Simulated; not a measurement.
# CH4GeS: harmonic frequencies at the relaxed geometry, by script

At which frequencies does CH4GeS vibrate? Aim: harmonic frequencies at the relaxed geometry, for CH4GeS, run from a script. SMILES: [CH3][Ge][SH].

All numbers are computed with the Python package of the program. Level of theory: PBE/def2-SVP.

## 1. Starting point

Bond lengths: C1–Ge2 1.885 Å, Ge2–S3 2.206 Å, C1–H4 1.067 Å, C1–H5 1.127 Å, C1–H6 1.170 Å, S3–H7 1.450 Å. Angles: C1–Ge2–S3 107.7°, Ge2–C1–H4 111.9°, Ge2–C1–H5 113.1°, Ge2–C1–H6 110.8°, H4–C1–H5 106.2°, H4–C1–H6 109.3°, H5–C1–H6 105.2°, Ge2–S3–H7 92.5°.

No structure file is read: the coordinates are typed or built in the script.

## 2. The code

File ch4ges_freq.py:

```python
"""Vibrations and zero-point energy of CH4GeS."""

import itertools

import dft as az
from ase import Atoms
from ase.data import atomic_numbers, covalent_radii
from ase.thermochemistry import IdealGasThermo
import numpy as np

SETTINGS = {
    "basis_set": "def2-SVP",
    "xc": "pbe",
}


def main() -> None:
    geometry = (
        az.Crystal.molecule()
        .atom("C", [-0.8846, 0.6674, -0.2713])
        .atom("Ge", [0.2801, -0.1525, 0.964])
        .atom("S", [1.6881, -1.4109, -0.1767])
        .atom("H", [-1.4124, -0.0509, -0.8571])
        .atom("H", [-0.3517, 1.3386, -1.0035])
        .atom("H", [-1.6522, 1.3597, 0.2765])
        .atom("H", [2.3939, -1.8193, 1.0224])
    )

    model = (
        geometry.calculation()
        .basis(gaussian=SETTINGS["basis_set"])
        .functional(SETTINGS["xc"])
    )
    symbols = [site.symbol for site in geometry.cartesian_sites]
    start = np.array([site.position_ang for site in geometry.cartesian_sites], dtype=float)
    report = model.relax(force_tolerance=0.003).run(threads=1, pin="off").report
    end = np.array(report["positions_ang"])

    # pairs closer than 1.2 times the sum of covalent radii, before or after
    radius = [covalent_radii[atomic_numbers[s]] for s in symbols]
    span = lambda where, i, j: np.linalg.norm(where[i] - where[j])
    bonded = [(i, j) for i, j in itertools.combinations(range(len(symbols)), 2) if min(span(start, i, j), span(end, i, j)) < 1.2 * (radius[i] + radius[j])]
    print("pair        before    after (A)")
    for i, j in bonded:
        print(f"{symbols[i]}{i}-{symbols[j]}{j}".ljust(10), f"{span(start, i, j):8.4f} {span(end, i, j):8.4f}")

    # same settings at the minimum
    minimum = az.Crystal.molecule()
    for symbol, place in zip(symbols, end):
        minimum = minimum.atom(symbol, place.tolist())
    vibrating = (
        minimum.calculation()
        .basis(gaussian=SETTINGS["basis_set"])
        .functional(SETTINGS["xc"])
        .phonons(temperatures=(200, 600, 100))
    )
    vib = vibrating.run(threads=1, pin="off").report["vibrations"]
    sums = vib["harmonic_sums"]
    modes = [m["omega_inv_cm"] for m in sums["modes_at_gamma"] if m["rigid_motion"] == "no"]
    for number, w in enumerate(modes, start=1):
        print(f"mode {number:2d} {w:9.1f} 1/cm {w / 8065.544 * 1000:8.2f} meV")
    print("imaginary modes:", sum(w < 0 for w in modes), " zero-point energy:", round(sums["zero_point_energy_ev"], 4), "eV")
    # rigid rotor and ideal gas, symmetry number taken as one
    gas = IdealGasThermo(vib_energies=[w / 8065.544 for w in modes if w > 0], geometry="linear" if len(modes) == 3 * len(symbols) - 5 else "nonlinear",
                         atoms=Atoms(symbols, positions=end), symmetrynumber=1, spin=0.0)
    print(f"H(298 K) - E = {gas.get_enthalpy(298.15, verbose=False):.4f} eV")
    print(f"S(298 K, 1 bar) = {96485.33 * gas.get_entropy(298.15, 1e5, verbose=False):.1f} J/(mol K) with symmetry number 1")

    # all hydrogen replaced by deuterium
    heavier = vibrating.phonons(masses={"H": 2.014102}).run(threads=1, pin="off").report["vibrations"]["harmonic_sums"]
    print("deuterated (1/cm):", " ".join(f"{m['omega_inv_cm']:.0f}" for m in heavier["modes_at_gamma"] if m["rigid_motion"] == "no"))
    print("zero-point energy falls by", round(sums["zero_point_energy_ev"] - heavier["zero_point_energy_ev"], 4), "eV")


if __name__ == "__main__":
    main()
```

## 3. What the engine is handed

The package turns the script's settings into the engine's input (first run):

```yaml
crystal:
  periodic: [false, false, false]
  atoms:
    - { symbol: C, position_ang: [-0.8846, 0.6674, -0.2713] }
    - { symbol: Ge, position_ang: [0.2801, -0.1525, 0.964] }
    - { symbol: S, position_ang: [1.6881, -1.4109, -0.1767] }
    - { symbol: H, position_ang: [-1.4124, -0.0509, -0.8571] }
    - { symbol: H, position_ang: [-0.3517, 1.3386, -1.0035] }
    - { symbol: H, position_ang: [-1.6522, 1.3597, 0.2765] }
    - { symbol: H, position_ang: [2.3939, -1.8193, 1.0224] }
basis:
  gaussian:
    orbitals: def2-SVP
hamiltonian:
  xc: pbe
relax:
  f_tol: 0.003
```

## 4. The run

On the command line:

```console
> python ch4ges_freq.py
```

Standard output:

```text
pair        before    after (A)
C0-Ge1       1.8854   2.0181
C0-H3        1.0666   1.1075
C0-H4        1.1272   1.1118
C0-H5        1.1699   1.1118
Ge1-S2       2.2062   2.2565
S2-H6        1.4501   1.3646
mode  1      37.7 1/cm     4.68 meV
mode  2     173.3 1/cm    21.49 meV
mode  3     376.0 1/cm    46.62 meV
mode  4     398.6 1/cm    49.42 meV
mode  5     520.8 1/cm    64.57 meV
mode  6     651.2 1/cm    80.73 meV
mode  7     663.9 1/cm    82.31 meV
mode  8     752.8 1/cm    93.34 meV
mode  9    1171.5 1/cm   145.25 meV
mode 10    1364.1 1/cm   169.12 meV
mode 11    1369.7 1/cm   169.82 meV
mode 12    2601.8 1/cm   322.59 meV
mode 13    2955.8 1/cm   366.47 meV
mode 14    3045.1 1/cm   377.54 meV
mode 15    3085.2 1/cm   382.52 meV
imaginary modes: 0  zero-point energy: 1.1882 eV
H(298 K) - E = 1.3647 eV
S(298 K, 1 bar) = 323.9 J/(mol K) with symmetry number 1
deuterated (1/cm): 27 156 287 370 467 492 493 580 907 988 991 1868 2120 2251 2287
zero-point energy falls by 0.3027 eV
```

Run time: 2.4 min. Hardware: 1 thread of Intel Xeon 6975P-C (Granite Rapids), shared host; peak memory 0.25 GiB.

## 5. What changed from run to run

The engine's inputs for the other runs:

Run 2, against run 1:

```diff
@@ -4,7 +4,7 @@
-    - { symbol: C, position_ang: [-0.8846, 0.6674, -0.2713] }
-    - { symbol: Ge, position_ang: [0.2801, -0.1525, 0.964] }
-    - { symbol: S, position_ang: [1.6881, -1.4109, -0.1767] }
-    - { symbol: H, position_ang: [-1.4124, -0.0509, -0.8571] }
-    - { symbol: H, position_ang: [-0.3517, 1.3386, -1.0035] }
-    - { symbol: H, position_ang: [-1.6522, 1.3597, 0.2765] }
-    - { symbol: H, position_ang: [2.3939, -1.8193, 1.0224] }
+    - { symbol: C, position_ang: [-0.8106043105396116, 0.7075495035235989, -0.31775227611415674] }
+    - { symbol: Ge, position_ang: [0.6903047146242713, 0.33586258207135816, 0.9790458805815869] }
+    - { symbol: S, position_ang: [1.2441718950773955, -1.6396860279547607, 0.039730485545845254] }
+    - { symbol: H, position_ang: [-0.979254111564798, -0.06578101465090108, -1.092448394263325] }
+    - { symbol: H, position_ang: [-0.6050805176419752, 1.6808430283254137, -0.8143699543882111] }
+    - { symbol: H, position_ang: [-1.7460371408609023, 0.8465258894551889, 0.2668999161622703] }
+    - { symbol: H, position_ang: [2.2676994709056206, -1.933213960769899, 0.8931943424759897] }
@@ -16,2 +16,5 @@
-relax:
-  f_tol: 0.003
+phonons:
+  temperatures:
+    t_min: 200.0
+    t_max: 600.0
+    t_step: 100.0
```

Run 3, against run 1:

```diff
@@ -4,7 +4,7 @@
-    - { symbol: C, position_ang: [-0.8846, 0.6674, -0.2713] }
-    - { symbol: Ge, position_ang: [0.2801, -0.1525, 0.964] }
-    - { symbol: S, position_ang: [1.6881, -1.4109, -0.1767] }
-    - { symbol: H, position_ang: [-1.4124, -0.0509, -0.8571] }
-    - { symbol: H, position_ang: [-0.3517, 1.3386, -1.0035] }
-    - { symbol: H, position_ang: [-1.6522, 1.3597, 0.2765] }
-    - { symbol: H, position_ang: [2.3939, -1.8193, 1.0224] }
+    - { symbol: C, position_ang: [-0.8106043105396116, 0.7075495035235989, -0.31775227611415674] }
+    - { symbol: Ge, position_ang: [0.6903047146242713, 0.33586258207135816, 0.9790458805815869] }
+    - { symbol: S, position_ang: [1.2441718950773955, -1.6396860279547607, 0.039730485545845254] }
+    - { symbol: H, position_ang: [-0.979254111564798, -0.06578101465090108, -1.092448394263325] }
+    - { symbol: H, position_ang: [-0.6050805176419752, 1.6808430283254137, -0.8143699543882111] }
+    - { symbol: H, position_ang: [-1.7460371408609023, 0.8465258894551889, 0.2668999161622703] }
+    - { symbol: H, position_ang: [2.2676994709056206, -1.933213960769899, 0.8931943424759897] }
@@ -16,2 +16,7 @@
-relax:
-  f_tol: 0.003
+phonons:
+  temperatures:
+    t_min: 200.0
+    t_max: 600.0
+    t_step: 100.0
+  masses:
+    - { species: H, mass: 2.014102 }
```

## 6. What each run gave

From the records of these 3 runs:

```csv
run,kind of run,energy from run 2 (eV),SCF cycles in all,CPU time (s)
1,relaxation,0.0000,326,67
2,phonons,0.0000,270,35
3,phonons,0.0000,270,37
```

## 7. How the relaxation of run 1 went

The steps of the relaxation:

| step | energy from step 1 (eV) | largest force component (eV/Å) |
| --- | --- | --- |
| 1 | 0.0000 | 2.9521 |
| 2 | -0.3791 | 1.1626 |
| 3 | -0.4324 | 0.3185 |
| 4 | -0.4503 | 0.1257 |
| 5 | -0.4526 | 0.0794 |
| 6 | -0.4532 | 0.0084 |
| 7 | -0.4533 | 0.0026 |
| 8 | -0.4528 | 0.1035 |
| 9 | -0.4534 | 0.0243 |
| 10 | -0.4530 | 0.1361 |
| 11 | -0.4528 | 0.0450 |
| 12 | -0.4537 | 0.0125 |
| 13 | -0.4543 | 0.0364 |
| 14 | -0.4543 | 0.1524 |
| 15 | -0.4551 | 0.0555 |
| 16 | -0.4574 | 0.0316 |
| 17 | -0.4432 | 0.4111 |
| 18 | -0.4587 | 0.0507 |
| 19 | -0.4573 | 0.2802 |
| 20 | -0.4595 | 0.0263 |
| 21 | -0.4600 | 0.0355 |
| 22 | -0.4604 | 0.0854 |
| 23 | -0.4607 | 0.0483 |
| 24 | -0.4611 | 0.0298 |
| 25 | -0.4613 | 0.0272 |
| 26 | -0.4608 | 0.1374 |
| 27 | -0.4593 | 0.2157 |
| 28 | -0.4613 | 0.0062 |
| 29 | -0.4614 | 0.0107 |
| 30 | -0.4609 | 0.1127 |
| 31 | -0.4616 | 0.0122 |
| 32 | -0.4615 | 0.0557 |
| 33 | -0.4617 | 0.0139 |
| 34 | -0.4616 | 0.0467 |
| 35 | -0.4617 | 0.0104 |
| 36 | -0.4617 | 0.0237 |
| 37 | -0.4617 | 0.0216 |
| 38 | -0.4618 | 0.0050 |
| 39 | -0.4618 | 0.0006 |
| 40 | -0.4618 | 0.0028 |
| 41 | -0.4618 | 0.0032 |
| 42 | -0.4618 | 0.0033 |
| 43 | -0.4618 | 0.0008 |

Step 1 is the start. Steps 8, 10, 11, 17, 19, 26, 27, 30 and more were tried and not accepted.

Before: Bond lengths: C1–Ge2 1.885 Å, Ge2–S3 2.206 Å, C1–H4 1.067 Å, C1–H5 1.127 Å, C1–H6 1.170 Å, S3–H7 1.450 Å. Angles: C1–Ge2–S3 107.7°, Ge2–C1–H4 111.9°, Ge2–C1–H5 113.1°, Ge2–C1–H6 110.8°, H4–C1–H5 106.2°, H4–C1–H6 109.3°, H5–C1–H6 105.2°, Ge2–S3–H7 92.5°.

After: Bond lengths: C1–Ge2 2.018 Å, Ge2–S3 2.257 Å, C1–H4 1.108 Å, C1–H5 1.112 Å, C1–H6 1.112 Å, S3–H7 1.365 Å. Angles: C1–Ge2–S3 94.4°, Ge2–C1–H4 115.7°, Ge2–C1–H5 108.1°, Ge2–C1–H6 108.1°, H4–C1–H5 109.1°, H4–C1–H6 109.1°, H5–C1–H6 106.3°, Ge2–S3–H7 96.4°.

## 8. Vibrations

Frequencies (cm⁻¹; negative: imaginary): 38, 173, 376, 399, 521, 651, 664, 753, 1172, 1364, 1370, 2602, 2956, 3045, 3085.

## 9. Outcome

| quantity | value |
| --- | --- |
| runs compared | 3 |
| highest frequency | 3085 cm⁻¹ |
| imaginary modes | 0 |
| zero-point energy | 1.188 eV |

Run 1: After 32 moves the largest shift is 0.638 Å, of atom 2 (Ge). All frequencies are real, so the geometry is a minimum. The values are harmonic; measured fundamentals also hold anharmonic shifts, mostly downward for stretches. The frequencies are harmonic and unscaled, in a modest basis. The result belongs to the one conformer reached from this start, and soft torsions count as harmonic oscillators. The entropy takes a symmetry number of 1; a symmetric molecule's is lower by R ln(sigma).
